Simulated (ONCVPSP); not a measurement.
# An ONCV potential for Ga, from input to tests

Aim: build the potential from the settings below, then test how well it stands in for the atom: other configurations, scattering, ghost states and the plane-wave cutoff that it needs.

Program: ONCVPSP 4.0.1. Reference atom: PBEsol, scalar-relativistic, spherical and spin-unpolarised. All values are calculated.

### Step 1. The design

The settings as typed:

| Quantity | Value |
| --- | --- |
| element | gallium (Ga, Z = 31) |
| type | optimised norm-conserving Vanderbilt (ONCV) |
| frozen core | [Ne] |
| valence charge | 21 |
| reference configuration | 3s2 3p6 3d10 4s1 (charge +2) |
| partial waves | 3s+4s: rc 1.15 bohr, ncon 5, nbas 8, qcut 8.9 1/bohr, 2 projectors; 3p: rc 0.60 bohr, ncon 5, nbas 9, qcut 15.8 1/bohr, 2 projectors, debl 3.7 Ha; 3d: rc 0.90 bohr, ncon 4, nbas 8, qcut 15.7 1/bohr, 3 projectors, debl 0.4 Ha |
| local potential | polynomial inside 0.55 bohr (lpopt 5, dvloc0 0 Ha) |
| core correction | not asked for |

The nodes and maxima of the atom's own shells, from an earlier all-electron run, set the scale for the radii.

All-electron outer shells of the reference configuration (PBEsol, scalar-relativistic, ld1.x):

| shell | level (eV) | outermost node (bohr) | outermost maximum (bohr) |
| --- | --- | --- | --- |
| 2p | -1118.50 | – | 0.15 |
| 3s | -168.13 | 0.27 | 0.56 |
| 3p | -119.04 | 0.24 | 0.56 |
| 3d | -39.39 | – | 0.53 |
| 4s | -26.03 | 0.80 | 1.78 |
| 4p | -17.65 | 0.86 | 2.12 |

### Step 2. Generation

Contents of Ga.dat:

```
# ATOM AND REFERENCE CONFIGURATION
# atsym  z   nc   nv     iexc    psfile
  Ga 31.00    3    4  -116133      upf
#
#   n    l    f
    1    0    2.00
    2    0    2.00
    2    1    6.00
    3    0    2.00
    3    1    6.00
    3    2   10.00
    4    0    1.00
#
# PSEUDOPOTENTIAL AND OPTIMIZATION
# lmax
    2
#
#   l,   rc,      ep,       ncon, nbas, qcut
    0    1.15    0.00    5    8    8.90
    1    0.60    0.00    5    9   15.80
    2    0.90    0.00    4    8   15.70
#
# LOCAL POTENTIAL
# lloc, lpopt,  rc(5),   dvloc0
    4    5    0.55    0.00
#
# VANDERBILT-KLEINMAN-BYLANDER PROJECTORs
# l, nproj, debl
    0    2    0.70
    1    2    3.70
    2    3    0.40
#
# MODEL CORE CHARGE
# icmod, fcfact, rcfact
    0    0.00    0.00
#
# LOG DERIVATIVE ANALYSIS
# epsh1, epsh2, depsh
   -8.00    5.00    0.04
#
# OUTPUT GRID
# rlmax, drl
    6.00    0.01
#
# TEST CONFIGURATIONS
# ncnf
    4
# nvcnf
#   n    l    f
    5
    3    0    2.00
    3    1    6.00
    3    2   10.00
    4    0    2.00
    4    1    1.00
#
    4
    3    0    2.00
    3    1    6.00
    3    2   10.00
    4    0    2.00
#
    4
    3    0    2.00
    3    1    6.00
    3    2   10.00
    4    0    0.00
#
    5
    3    0    2.00
    3    1    6.00
    3    2    9.00
    4    0    2.00
    4    1    2.00
#
```

On the command line:

```bash
$ oncvpsp.x < Ga.dat > Ga.out
```

The output, Ga.out (without the consistency checks and plot data):

```text
ONCVPSP  (Optimized Norm-Conservinng Vanderbilt PSeudopotential)
scalar-relativistic version 4.0.1

#   n    l    f        energy (Ha)
    1    0    2.00    -3.7637606E+02
    2    0    2.00    -4.7092232E+01
    2    1    6.00    -4.1103991E+01
    3    0    2.00    -6.1788228E+00
    3    1    6.00    -4.3747456E+00
    3    2   10.00    -1.4474688E+00
    4    0    1.00    -9.5668758E-01

Reference configufation results
  iterations    25
  all-electron total energy (Ha)   -1.94147356D+03

Begin loop to  construct optimized pseudo wave functions
and semi-local pseudopoentials for all angular momenta

Calculating optimized projector #   1

 for l=   0

    Fraction of norm inside rc  0.962491
    Optimizing pswf for qcut=   8.91 a_B^-1,  ecut=  39.68 Ha
    Residual kinetic energy error=  8.37D-04 Ha

    Energy error per electron        Cutoff
         Ha          eV             Ha
         0.01000     0.27211       23.40
         0.00100     0.02721       38.73
         0.00010     0.00272      113.49
         0.00001     0.00027      134.22

Calculating optimized projector #   2

 for l=   0

    Fraction of norm inside rc  0.073859
    Optimizing pswf for qcut=   8.91 a_B^-1,  ecut=  39.68 Ha
    Residual kinetic energy error=  4.95D-04 Ha

    Energy error per electron        Cutoff
         Ha          eV             Ha
         0.01000     0.27211       12.89
         0.00100     0.02721       35.55
         0.00010     0.00272       75.02
         0.00001     0.00027      145.72

WARNING wellstate: negative energy specified for n= 4 l=  1
WARNING scattering state with energy  0.25000000
WARNING will be used for the first projector

   Wellstate for l =  1  n =  5
     eigenvalue =   0.2500
     asymptotic potential =   0.7500
     half-point radius =  3.5449

Calculating optimized projector #   1

 for l=   1

    Fraction of norm inside rc  0.429050
    Optimizing pswf for qcut=  15.78 a_B^-1,  ecut= 124.48 Ha
    Residual kinetic energy error=  2.47D-04 Ha

    Energy error per electron        Cutoff
         Ha          eV             Ha
         0.01000     0.27211       73.67
         0.00100     0.02721      108.50
         0.00010     0.00272      170.37
         0.00001     0.00027      438.27

Calculating optimized projector #   2

 for l=   1

    Fraction of norm inside rc  0.014630
    Optimizing pswf for qcut=  15.78 a_B^-1,  ecut= 124.48 Ha
    Residual kinetic energy error=  2.14D-04 Ha

    Energy error per electron        Cutoff
         Ha          eV             Ha
         0.01000     0.27211       28.10
         0.00100     0.02721       42.68
         0.00010     0.00272      307.01
         0.00001     0.00027      854.08

WARNING wellstate: negative energy specified for n= 4 l=  2
WARNING scattering state with energy  0.25000000
WARNING will be used for the first projector

   Wellstate for l =  2  n =  4
     eigenvalue =   0.2500
     asymptotic potential =   0.7500
     half-point radius =  2.2048

   Wellstate for l =  2  n =  5
     eigenvalue =   0.6500
     asymptotic potential =   1.1500
     half-point radius =  4.0142

Calculating optimized projector #   1

 for l=   2

    Fraction of norm inside rc  0.682918
    Optimizing pswf for qcut=  15.69 a_B^-1,  ecut= 123.06 Ha
    Residual kinetic energy error=  7.40D-05 Ha

    Energy error per electron        Cutoff
         Ha          eV             Ha
         0.01000     0.27211       93.00
         0.00100     0.02721      107.93
         0.00010     0.00272      121.18
         0.00001     0.00027      281.40

Calculating optimized projector #   2

 for l=   2

    Fraction of norm inside rc  0.055246
    Optimizing pswf for qcut=  15.69 a_B^-1,  ecut= 123.06 Ha
    Residual kinetic energy error=  1.86D-05 Ha

    Energy error per electron        Cutoff
         Ha          eV             Ha
         0.01000     0.27211       78.79
         0.00100     0.02721       98.26
         0.00010     0.00272      113.73
         0.00001     0.00027      128.64

Calculating optimized projector #   3

 for l=   2

    Fraction of norm inside rc  0.031376
    Optimizing pswf for qcut=  15.69 a_B^-1,  ecut= 123.06 Ha
    Residual kinetic energy error=  1.39D-05 Ha

    Energy error per electron        Cutoff
         Ha          eV             Ha
         0.01000     0.27211       74.55
         0.00100     0.02721       96.00
         0.00010     0.00272      111.97
         0.00001     0.00027      125.71

Construct Vanderbilt / Kleinmman-Bylander projectors

B matrix Hermiticity error, ll=   0
   1   2    8.9923E-04

  Orthonormal projector coefficients  3.0703E+01  4.1515E+00

B matrix Hermiticity error, ll=   1
   1   2   -5.2439E-04

  Orthonormal projector coefficients  6.1499E+01  1.3639E+01

B matrix Hermiticity error, ll=   2
   1   2    2.2887E-04
   1   3   -2.1944E-04
   2   3    1.4240E-05

  Orthonormal projector coefficients -3.2638E+02 -1.0512E+01 -5.1787E+00

Pseudoatom total energy -256.426463

Diagnostic tests using Vanderbilt-Kleinman-Bylander pseudopotentials
  1 or more projectors used as specified by nproj input data

   l    rcore       rmatch      e in        delta e   norm test  slope test

   0   1.1567361   1.1918571  -6.1788228   0.0000105   1.0002760   1.0002498
   0   1.1567361   1.1918571  -0.9566876   0.0000129   1.0000566   1.0000452

   1   0.6026350   0.6209323  -4.3747456  -0.0001004   1.0002795   1.0005343
   1   0.6026350   0.6209323   0.2500000   0.0002248   1.0007697   1.0007697

   2   0.9051427   0.9326248  -1.4474688   0.0000109   1.0002082   1.0002462
   2   0.9051427   0.9326248   0.2500000  -0.0000038   1.0004137   1.0004137
   2   0.9051427   0.9326248   0.6500000  -0.0000095   1.0004408   1.0004408

 Testing for bound ghosts
   n   l    E NL Schr. Eq   E Basis Diag.   E Cutoff

   1   0       -6.178812       -6.178809    197.64
   2   0       -0.956675       -0.862982    197.64

   2   1       -4.374846       -4.342658   1084.38

       2                      -34.612682    540.79  WARNING - GHOST(-)
   3   2       -1.447458       -1.436973    540.79

 Testing for highly-localized positive-energy ghosts
       l    <radius>/rc     E Basis Diag.   E Cutoff

Test configuration 0

   n   l     f        eae           eps        diff
   1   0  2.0000 -376.37605627
   2   0  2.0000  -47.09223196
   2   1  6.0000  -41.10399110
   3   0  2.0000   -6.17882276   -6.17881229    1.05D-05
   3   1  6.0000   -4.37474556   -4.37484595   -1.00D-04
   3   2 10.0000   -1.44746884   -1.44745796    1.09D-05
   4   0  1.0000   -0.95668758   -0.95667466    1.29D-05

    Total energies and differences
      AE_ref= -1.94147356D+03  AE_tst= -1.94147356D+03  dif=  0.00D+00
      PS_ref= -2.56426463D+02  PS_tst= -2.56426463D+02  dif=  5.68D-14
      PSP excitation error= -5.68D-14

Test configuration 1

   n   l     f        eae           eps        diff
   1   0  2.0000 -375.61965393
   2   0  2.0000  -46.34864928
   2   1  6.0000  -40.35920948
   3   0  2.0000   -5.43072042   -5.43108041   -3.60D-04
   3   1  6.0000   -3.62649692   -3.62682335   -3.26D-04
   3   2 10.0000   -0.70419174   -0.70390739    2.84D-04
   4   0  2.0000   -0.32937413   -0.32940513   -3.10D-05
   4   1  1.0000   -0.09447944   -0.09447788    1.56D-06

    Total energies and differences
      AE_ref= -1.94147356D+03  AE_tst= -1.94245904D+03  dif= -9.85D-01
      PS_ref= -2.56426463D+02  PS_tst= -2.57412081D+02  dif= -9.86D-01
      PSP excitation error=  1.36D-04

Test configuration 2

   n   l     f        eae           eps        diff
   1   0  2.0000 -375.92733777
   2   0  2.0000  -46.65355864
   2   1  6.0000  -40.66447422
   3   0  2.0000   -5.73608184   -5.73633016   -2.48D-04
   3   1  6.0000   -3.93199529   -3.93223256   -2.37D-04
   3   2 10.0000   -1.00907077   -1.00880744    2.63D-04
   4   0  2.0000   -0.60131681   -0.60135058   -3.38D-05

    Total energies and differences
      AE_ref= -1.94147356D+03  AE_tst= -1.94225032D+03  dif= -7.77D-01
      PS_ref= -2.56426463D+02  PS_tst= -2.57203327D+02  dif= -7.77D-01
      PSP excitation error=  1.10D-04

Test configuration 3

   n   l     f        eae           eps        diff
   1   0  2.0000 -376.87265926
   2   0  2.0000  -47.57482234
   2   1  6.0000  -41.58775287
   3   0  2.0000   -6.66601193   -6.66569810    3.14D-04
   3   1  6.0000   -4.86164884   -4.86159900    4.98D-05
   3   2 10.0000   -1.92780147   -1.92817476   -3.73D-04

    Total energies and differences
      AE_ref= -1.94147356D+03  AE_tst= -1.94032986D+03  dif=  1.14D+00
      PS_ref= -2.56426463D+02  PS_tst= -2.55282722D+02  dif=  1.14D+00
      PSP excitation error= -4.25D-05

Test configuration 4

   n   l     f        eae           eps        diff
   1   0  2.0000 -376.00189448
   2   0  2.0000  -46.76644999
   2   1  6.0000  -40.77367014
   3   0  2.0000   -5.79189883   -5.79536573   -3.47D-03
   3   1  6.0000   -3.97985684   -3.98080360   -9.47D-04
   3   2  9.0000   -1.03138358   -1.02920811    2.18D-03
   4   0  2.0000   -0.41755712   -0.41776963   -2.13D-04
   4   1  2.0000   -0.14290793   -0.14290137    6.56D-06

    Total energies and differences
      AE_ref= -1.94147356D+03  AE_tst= -1.94171226D+03  dif= -2.39D-01
      PS_ref= -2.56426463D+02  PS_tst= -2.56666253D+02  dif= -2.40D-01
      PSP excitation error=  1.10D-03
```

Wall time 7.1 s (1 thread of Intel Xeon Platinum 8375C at 2.90GHz, shared host).

The projector energies used in the p channel were -4.375, 0.250 Ha; the program set a typed value aside. The projector energies used in the d channel were -1.447, 0.250, 0.650 Ha; the program set a typed value aside.

Partial waves on a coarse radial grid (AE all-electron, PS pseudo):

```
r (bohr)   3d AE   3d PS
   0.057  0.0400  0.0082
   0.115  0.1930  0.0617
   0.172  0.4039  0.1838
   0.230  0.6198  0.3775
   0.288  0.8025  0.6145
   0.345  0.9377  0.8459
   0.402  1.0287  1.0324
   0.460  1.0812  1.1517
   0.518  1.1009  1.1986
   0.575  1.0960  1.1877
   0.632  1.0741  1.1391
   0.690  1.0395  1.0729
   0.747  0.9979  1.0093
   0.805  0.9507  0.9526
   0.862  0.9020  0.9019
   0.920  0.8516  0.8514
   0.977  0.8023  0.8021
   1.035  0.7532  0.7530
   1.092  0.7064  0.7063
   1.150  0.6607  0.6606
   1.208  0.6171  0.6170
   1.265  0.5765  0.5763
   1.322  0.5380  0.5379
   1.380  0.5010  0.5009
   1.438  0.4662  0.4661
   1.495  0.4341  0.4340
```

### Step 3. Transferability, from the output's test configurations

The tests as a table, with energies relative to 3s2 3p6 3d10 4s1.

| valence configuration | charge | ΔE all-electron (eV) | error AE − PS (meV) |
| --- | --- | --- | --- |
| 3s2 3p6 3d10 4s2 4p1 | 0 | -26.816 | +3.7 |
| 3s2 3p6 3d10 4s2 | +1 | -21.137 | +3.0 |
| 3s2 3p6 3d10 4s0 | +3 | 31.122 | -1.2 |
| 3s2 3p6 3d9 4s2 4p2 | 0 | -6.495 | +30 |

### Step 4. Logarithmic derivatives

Taken from the files of the generation run. The phase is arctan(r·R′/R) of the radial function R, unwrapped, with energies in Ha. A pole is an energy at which the radial function vanishes at the test radius. The pseudo phase is shifted by a multiple of π to meet the all-electron one at the reference energy. Levels narrower than the energy grid can be missing from the poles. The last column is the largest difference on the grid between −0.5 and +0.5 Ha.

| channel | radius (bohr) | reference (Ha) | poles AE | poles PS | window around the reference with phases within 0.05 rad (Ha) | largest difference near zero (rad) |
| --- | --- | --- | --- | --- | --- | --- |
| s | 1.17 | -0.96 | -5.58 | -5.58 | the whole range | 0.000 |
| p | 0.61 | -4.37 | none | none | the whole range | 0.000 |
| d | 0.92 | -1.45 | 1.04 | 1.04 | the whole range | 0.000 |

Phases (rad) along the scan:

```
E (Ha)    s AE    s PS    p AE    p PS
 -7.96   0.961   0.961  -0.273  -0.273
 -7.24   0.445   0.445  -0.428  -0.428
 -6.52  -1.015  -1.015  -0.570  -0.571
 -5.80  -1.507  -1.507  -0.698  -0.698
 -5.08  -1.667  -1.667  -0.809  -0.809
 -4.36  -1.759  -1.759  -0.904  -0.904
 -3.64  -1.832  -1.832  -0.986  -0.986
 -2.92  -1.904  -1.904  -1.056  -1.056
 -2.20  -1.989  -1.989  -1.117  -1.117
 -1.48  -2.100  -2.100  -1.169  -1.169
 -0.76  -2.264  -2.264  -1.214  -1.214
 -0.04  -2.527  -2.527  -1.254  -1.254
  0.68  -2.947  -2.947  -1.290  -1.290
  1.40  -3.467  -3.469  -1.321  -1.321
  2.12  -3.882  -3.884  -1.349  -1.349
  2.84  -4.139  -4.142  -1.375  -1.375
  3.56  -4.296  -4.300  -1.398  -1.398
  4.28  -4.399  -4.403  -1.419  -1.419
  5.00  -4.471  -4.476  -1.438  -1.439
```

### Step 5. Plane-wave cutoff and ghosts

From the same output: the cutoffs (Ha) at which the residual kinetic energy of the hardest occupied pseudo-wave falls to 1 and 0.1 mHa per electron are 108 Ha and 170 Ha.

The program's own ghost test: GHOST(-) flagged for d at -941.9 eV; no localised positive-energy state flagged.

Cutoff (Ha) at which the first wave of each channel reaches a given error (Ha per electron):

```
  error      s      p      d
1.0e-02   23.4   73.7   93.0
3.2e-03   32.2   94.0  100.6
1.0e-03   38.7  108.5  107.9
3.2e-04   86.7  121.5  114.4
1.0e-04  113.5  170.4  121.2
3.2e-05  125.3  280.4  189.8
1.0e-05  134.2  438.3  281.4
```

### Step 6. Outcome

| quantity | value |
| --- | --- |
| cutoffs for 1 and 0.1 mHa per electron, occupied waves | 108 Ha and 170 Ha |
| bound ghosts | d at -941.86 eV |
| GHOST(+) flags | none at low energy |
| largest test error (AE − PS) | +30 meV, for 3s2 3p6 3d9 4s2 4p2 |
| largest phase difference near zero energy, channels read | 0.000 rad |
| projector energies reset by the program | p: -4.375, 0.250 Ha; d: -1.447, 0.250, 0.650 Ha |

In words: A bound ghost (d) makes it unfit for use: electrons can fall into a state that the atom doesn't have. By total energies transferability is fair: the largest error is 30 meV on 6.5 eV, for 3s2 3p6 3d9 4s2 4p2. The potential is very hard: the looser tolerance needs 108 Ha. Near zero energy the phases of the channels with partial waves agree within 0.001 rad. All of this concerns the isolated atom, not yet a solid.
